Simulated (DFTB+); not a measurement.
# C7H16 (2-methylhexane): a chain of runs, part 3 of 3

DFTB+ 25.1. The steps go on from the part before.

**4. Energy and gradient at GFN1-xTB (COSMO acetone, angular grid 302, radii scaling 1.1) (run 5)**

File dftb_in.hsd:

```
Geometry = GenFormat {
  23 C
  C H
     1  1     -2.360600     -1.706700      1.385400
     2  1     -1.617300     -0.587700      0.676900
     3  1     -0.571200     -1.105000     -0.298200
     4  1      0.128500     -0.021200     -1.107500
     5  1      0.887900      1.033000     -0.303600
     6  1      1.958200      0.417200      0.585600
     7  1      1.498400      2.063900     -1.241700
     8  2     -3.104800     -1.318200      2.084500
     9  2     -1.670800     -2.338600      1.952300
    10  2     -2.880000     -2.349800      0.669200
    11  2     -1.143100      0.059700      1.422100
    12  2     -2.330700      0.046200      0.136600
    13  2      0.167700     -1.701400      0.249300
    14  2     -1.053400     -1.801300     -0.994300
    15  2      0.832600     -0.495200     -1.803500
    16  2     -0.615000      0.489500     -1.732100
    17  2      0.170100      1.555000      0.341300
    18  2      1.535300     -0.263600      1.327700
    19  2      2.510900      1.190700      1.125000
    20  2      2.679100     -0.149300     -0.013300
    21  2      2.233700      1.595900     -1.904500
    22  2      0.735800      2.531400     -1.870300
    23  2      2.008800      2.855400     -0.686900
}
Hamiltonian = xTB {
  Method = "GFN1-xTB"
  Solvation = Cosmo {
    Solvent = fromName {
      "acetone"
    }
    RadiiScaling {
      C = 1.1
      H = 1.1
    }
    AngularGrid = 302
    FreeEnergyShift [kcal/mol] = 0.0
    Solver = DomainDecomposition {
      MaxMoment = 10
      Accuracy = 1e-08
    }
  }
}
Analysis {
  PrintForces = Yes
}
Options {
  WriteResultsTag = Yes
}
ParserOptions {
  ParserVersion = 14
}
```

Run with:

```
$ dftb+ > dftb.out
```

Standard output:

```text
|  DFTB+ development version (commit: a23bfb2)

Reading input file 'dftb_in.hsd'
Parser version: 14

--------------------------------------------------------------------------------

Processed input in HSD format written to 'dftb_pin.hsd'

Starting initialization...
--------------------------------------------------------------------------------
OpenMP threads:              1
Chosen random seed:          1914721
Current stacksize:           unlimited
Mode:                        Static calculation
Self consistent charges:     Yes
SCC-tolerance:                 0.100000E-04
Max. scc iterations:                    100
Shell resolved Hubbard:      Yes
Spin polarisation:           No
Nr. of up electrons:            22.000000
Nr. of down electrons:          22.000000
Periodic boundaries:         No
Electronic solver:           Relatively robust
Mixer:                       Broyden mixer
Mixing parameter:                  0.200000
Nr. of chrg. vec. in memory:            100
Max. SCC-cycles:                        100
tblite library version:      0.3.0
-> parametrization:          GFN1-xTB
-> repulsion:                Yes
-> dispersion:               Yes
-> halogen bonding:          Yes
-> electrostatics:           Yes
   -> isotropic:             Yes
   -> anisotropic:           No
   -> third-order:           Yes
Electronic temperature:              0.950045E-03 H      0.258520E-01 eV
Initial charges:             Set automatically (system chrg:   0.000E+00)
Included shells:             C:  s, p
                             H:  s, s2
Solvation:                   conductor like screening model
Dielectric constant:           2.070000E+01
Free energy shift:             0.000000E+00 H      0.000000E+00 eV
Grid points:                   6.946000E+03 total           302 per atom
Solver:                      domain decomposition
SASA model:                  No
Solvated fields rescaled:    Yes
Extra options:
                             Mulliken analysis
                             Force calculation
Force type                   original

--------------------------------------------------------------------------------

***  Geometry step: 0

 iSCC Total electronic   Diff electronic      SCC error
    1   -0.23785185E+02    0.00000000E+00    0.10989211E+01
    2   -0.23785322E+02   -0.23785185E+02    0.87258800E+00
    3   -0.23785318E+02   -0.13736737E-03    0.28554309E-01
    4   -0.23785371E+02    0.40875862E-05    0.10000451E-01
    5   -0.23785381E+02   -0.53062731E-04    0.88936460E-03
    6   -0.23785381E+02   -0.99425896E-05    0.27949372E-03
    7   -0.23785381E+02   -0.13743879E-06    0.12143985E-03
    8   -0.23785381E+02    0.15626611E-09    0.13872043E-04
    9   -0.23785381E+02   -0.18006467E-08    0.16552524E-05

Total Energy:                      -23.4604729235 H         -638.3919 eV
Extrapolated to 0K:                -23.4604729235 H         -638.3919 eV
Total Mermin free energy:          -23.4604729235 H         -638.3919 eV
Force related energy:              -23.4604729235 H         -638.3919 eV

Cavity information written to dftbp.cosmo

--------------------------------------------------------------------------------
--------------------------------------------------------------------------------
Pre-SCC initialisation                 +       0.02 (  0.7%)       0.02 (  0.6%)
SCC                                    +       2.89 ( 94.3%)       3.23 ( 94.8%)
Post-SCC processing                    +       0.13 (  4.1%)       0.13 (  3.8%)
Post-geometry optimisation             +       0.02 (  0.7%)       0.02 (  0.7%)
--------------------------------------------------------------------------------
Missing                                +       0.00 (  0.1%)       0.00 (  0.1%)
Total                                  =       3.07 (100.0%)       3.41 (100.0%)
--------------------------------------------------------------------------------
```

detailed.out:

```text
Fermi distribution function

Calculation with static geometry

********************************************************************************
 iSCC Total electronic   Diff electronic      SCC error
    9   -0.23785381E+02   -0.18006467E-08    0.16552524E-05
********************************************************************************

 Total charge:    -0.00000000

 Atomic gross charges (e)
 Atom           Charge
    1      -0.08697705
    2      -0.04460302
    3      -0.05104919
    4      -0.05760696
    5      -0.00487797
    6      -0.09716306
    7      -0.09396897
    8       0.03154687
    9       0.02802064
   10       0.02814342
   11       0.02300859
   12       0.02278525
   13       0.02332518
   14       0.02634749
   15       0.02597224
   16       0.02612218
   17       0.01942990
   18       0.03154533
   19       0.03155647
   20       0.02785601
   21       0.02789547
   22       0.03130998
   23       0.03138121

Nr. of electrons (up):     44.00000000
Atom populations (up)
 Atom       Population
    1       4.08697705
    2       4.04460302
    3       4.05104919
    4       4.05760696
    5       4.00487797
    6       4.09716306
    7       4.09396897
    8       0.96845313
    9       0.97197936
   10       0.97185658
   11       0.97699141
   12       0.97721475
   13       0.97667482
   14       0.97365251
   15       0.97402776
   16       0.97387782
   17       0.98057010
   18       0.96845467
   19       0.96844353
   20       0.97214399
   21       0.97210453
   22       0.96869002
   23       0.96861879

l-shell populations (up)
 Atom Sh.   l       Population
    1   1   0       1.00747131
    1   2   1       3.07950575
    2   1   0       1.02611945
    2   2   1       3.01848356
    3   1   0       1.03024033
    3   2   1       3.02080886
    4   1   0       1.03488043
    4   2   1       3.02272653
    5   1   0       1.04894759
    5   2   1       2.95593038
    6   1   0       1.01195454
    6   2   1       3.08520852
    7   1   0       1.01267347
    7   2   1       3.08129550
    8   1   0       0.95455162
    8   2   0       0.01390152
    9   1   0       0.95840537
    9   2   0       0.01357398
   10   1   0       0.95817151
   10   2   0       0.01368507
   11   1   0       0.95925397
   11   2   0       0.01773744
   12   1   0       0.96156797
   12   2   0       0.01564678
   13   1   0       0.95954235
   13   2   0       0.01713247
   14   1   0       0.95686979
   14   2   0       0.01678272
   15   1   0       0.95824299
   15   2   0       0.01578477
   16   1   0       0.95781312
   16   2   0       0.01606469
   17   1   0       0.96121403
   17   2   0       0.01935607
   18   1   0       0.95362879
   18   2   0       0.01482588
   19   1   0       0.95450124
   19   2   0       0.01394229
   20   1   0       0.95938789
   20   2   0       0.01275610
   21   1   0       0.95890722
   21   2   0       0.01319731
   22   1   0       0.95492746
   22   2   0       0.01376256
   23   1   0       0.95480769
   23   2   0       0.01381109

Orbital populations (up)
 Atom Sh.   l   m       Population  Label
    1   1   0   0       1.00747131  s
    1   2   1  -1       1.01718697  p_y
    1   2   1   0       1.03178004  p_z
    1   2   1   1       1.03053874  p_x
    2   1   0   0       1.02611945  s
    2   2   1  -1       1.00706680  p_y
    2   2   1   0       1.00720194  p_z
    2   2   1   1       1.00421482  p_x
    3   1   0   0       1.03024033  s
    3   2   1  -1       1.01053573  p_y
    3   2   1   0       1.00498104  p_z
    3   2   1   1       1.00529209  p_x
    4   1   0   0       1.03488043  s
    4   2   1  -1       0.99133237  p_y
    4   2   1   0       1.01722609  p_z
    4   2   1   1       1.01416806  p_x
    5   1   0   0       1.04894759  s
    5   2   1  -1       0.98201711  p_y
    5   2   1   0       0.98525811  p_z
    5   2   1   1       0.98865516  p_x
    6   1   0   0       1.01195454  s
    6   2   1  -1       1.03554899  p_y
    6   2   1   0       1.02690289  p_z
    6   2   1   1       1.02275664  p_x
    7   1   0   0       1.01267347  s
    7   2   1  -1       1.02040139  p_y
    7   2   1   0       1.02564667  p_z
    7   2   1   1       1.03524744  p_x
    8   1   0   0       0.95455162  s
    8   2   0   0       0.01390152  s2
    9   1   0   0       0.95840537  s
    9   2   0   0       0.01357398  s2
   10   1   0   0       0.95817151  s
   10   2   0   0       0.01368507  s2
   11   1   0   0       0.95925397  s
   11   2   0   0       0.01773744  s2
   12   1   0   0       0.96156797  s
   12   2   0   0       0.01564678  s2
   13   1   0   0       0.95954235  s
   13   2   0   0       0.01713247  s2
   14   1   0   0       0.95686979  s
   14   2   0   0       0.01678272  s2
   15   1   0   0       0.95824299  s
   15   2   0   0       0.01578477  s2
   16   1   0   0       0.95781312  s
   16   2   0   0       0.01606469  s2
   17   1   0   0       0.96121403  s
   17   2   0   0       0.01935607  s2
   18   1   0   0       0.95362879  s
   18   2   0   0       0.01482588  s2
   19   1   0   0       0.95450124  s
   19   2   0   0       0.01394229  s2
   20   1   0   0       0.95938789  s
   20   2   0   0       0.01275610  s2
   21   1   0   0       0.95890722  s
   21   2   0   0       0.01319731  s2
   22   1   0   0       0.95492746  s
   22   2   0   0       0.01376256  s2
   23   1   0   0       0.95480769  s
   23   2   0   0       0.01381109  s2

Fermi level:                        -0.2958148539 H           -8.0495 eV
Band energy:                       -24.0262962167 H         -653.7888 eV
TS:                                  0.0000000000 H            0.0000 eV
Band free energy (E-TS):           -24.0262962167 H         -653.7888 eV
Extrapolated E(0K):                -24.0262962167 H         -653.7888 eV
Input / Output electrons (q):     44.0000000000     44.0000000000

Energy H0:                         -23.7853464222 H         -647.2322 eV
Energy SCC:                          0.0003636586 H            0.0099 eV
Solvation energy:                   -0.0003981850 H           -0.0108 eV
Total Electronic energy:           -23.7853809486 H         -647.2331 eV
Repulsive energy:                    0.3340114942 H            9.0889 eV
Halogen correction energy:           0.0000000000 H            0.0000 eV
Total energy:                      -23.4604729235 H         -638.3919 eV
Extrapolated to 0:                 -23.4604729235 H         -638.3919 eV
Total Mermin free energy:          -23.4604729235 H         -638.3919 eV
Force related energy:              -23.4604729235 H         -638.3919 eV

Non-constrained calculation

SCC converged

Total Forces
    1     -0.002589571107     -0.008753952858      0.002543558985
    2     -0.003332149238      0.012018157768      0.001667495988
    3      0.002984681476     -0.011981418633      0.001159979448
    4      0.000250296133      0.001385424819     -0.011167652623
    5     -0.005979284315      0.002936654147      0.007342795117
    6      0.009255928564     -0.004641409473      0.002975995547
    7      0.005631036564      0.004364313780     -0.007632754427
    8      0.001501941553      0.001955710077     -0.001536143672
    9      0.000307113677      0.001483972594     -0.000801791040
   10      0.000731600319      0.001482604237     -0.000246772882
   11      0.000825969428     -0.001061313156      0.001394169101
   12     -0.001256899826     -0.001228785305     -0.000541468593
   13      0.000860573427      0.000849545361      0.000702092014
   14     -0.000464289280      0.001288497851     -0.001470316061
   15     -0.000497402439     -0.001845889058      0.001154691699
   16     -0.000581929803      0.000471020766      0.001152052129
   17     -0.001085237320      0.001368022247      0.001547287675
   18     -0.001189161168      0.001594389702     -0.001316370834
   19     -0.001579691907      0.000206875939     -0.001107700420
   20     -0.001201553144      0.000893590504      0.000437975524
   21     -0.001063436347      0.000162596225      0.001083415005
   22     -0.000158776578     -0.001290982335      0.001824294939
   23     -0.001369758668     -0.001657625197      0.000835167381

Maximal derivative component:        0.120182E-01 au

Dipole moment:   -0.01965995    0.00913491   -0.01332789 au
Dipole moment:   -0.04997060    0.02321864   -0.03387613 Debye
```

Run time: 3.6 s. Hardware: 1 thread of Intel Xeon at 2.50GHz (Skylake/Cascade Lake), shared host.

**5. The series**

```tsv
run	level	angular grid	energy (Eh)	dipole moment (D)	HOMO energy (eV)	LUMO energy (eV)	wall time
2	GFN1-xTB (COSMO acetone, angular grid 50, radii scaling 1.1)	50	-23.460474	0.06	-12.45	-3.65	1 s
3	GFN1-xTB (COSMO acetone, angular grid 110, radii scaling 1.1)	110	-23.460464	0.07	-12.45	-3.65	1.6 s
4	GFN1-xTB (COSMO acetone, angular grid 194, radii scaling 1.1)	194	-23.460472	0.06	-12.45	-3.65	2.6 s
5	GFN1-xTB (COSMO acetone, angular grid 302, radii scaling 1.1)	302	-23.460473	0.06	-12.45	-3.65	3.6 s
```

Convergence of the HOMO energy of singlet C7H16 with the angular grid, against the last point:

```tsv
angular grid	from the last (eV)	wall time
50	-0.0001	1 s
110	+0.0015	1.6 s
194	+0.0001	2.6 s
302	+0.0000	3.6 s
```

Convergence of the largest force on an atom of singlet C7H16 with the angular grid, against the last point:

```tsv
angular grid	from the last (eV/Å)	wall time
50	-0.00041	1 s
110	-0.00188	1.6 s
194	-0.00077	2.6 s
302	+0.00000	3.6 s
```

**6. What came out**

What follows sums up all 3 parts.

| quantity | value |
| --- | --- |
| run 5, GFN1-xTB: total energy | -23.46047 Eh |
| run 5, GFN1-xTB: dipole moment | 0.06 D |
| run 5, GFN1-xTB: HOMO energy | -12.45 eV |
| run 5, GFN1-xTB: LUMO energy | -3.65 eV |
| run 5, GFN1-xTB: HOMO–LUMO gap | 8.79 eV |
| run 5, GFN1-xTB: solvent term in the energy | -1.0 kJ/mol |
| run 5, GFN1-xTB: largest force on an atom | 0.647 eV/Å |

What this shows: For the HOMO energy of singlet C7H16 to stay within 0.001 eV of the last point, 194 is the first point of the series from which all later ones do (2.6 s against 3.6 s). For the largest force on an atom of singlet C7H16 to stay within 0.001 eV/Å of the last point, 194 is the first point of the series from which all later ones do (2.6 s against 3.6 s). The total energy agrees within 0.001 eV over the runs. All runs together took 8.8 s, the longest 3.6 s.
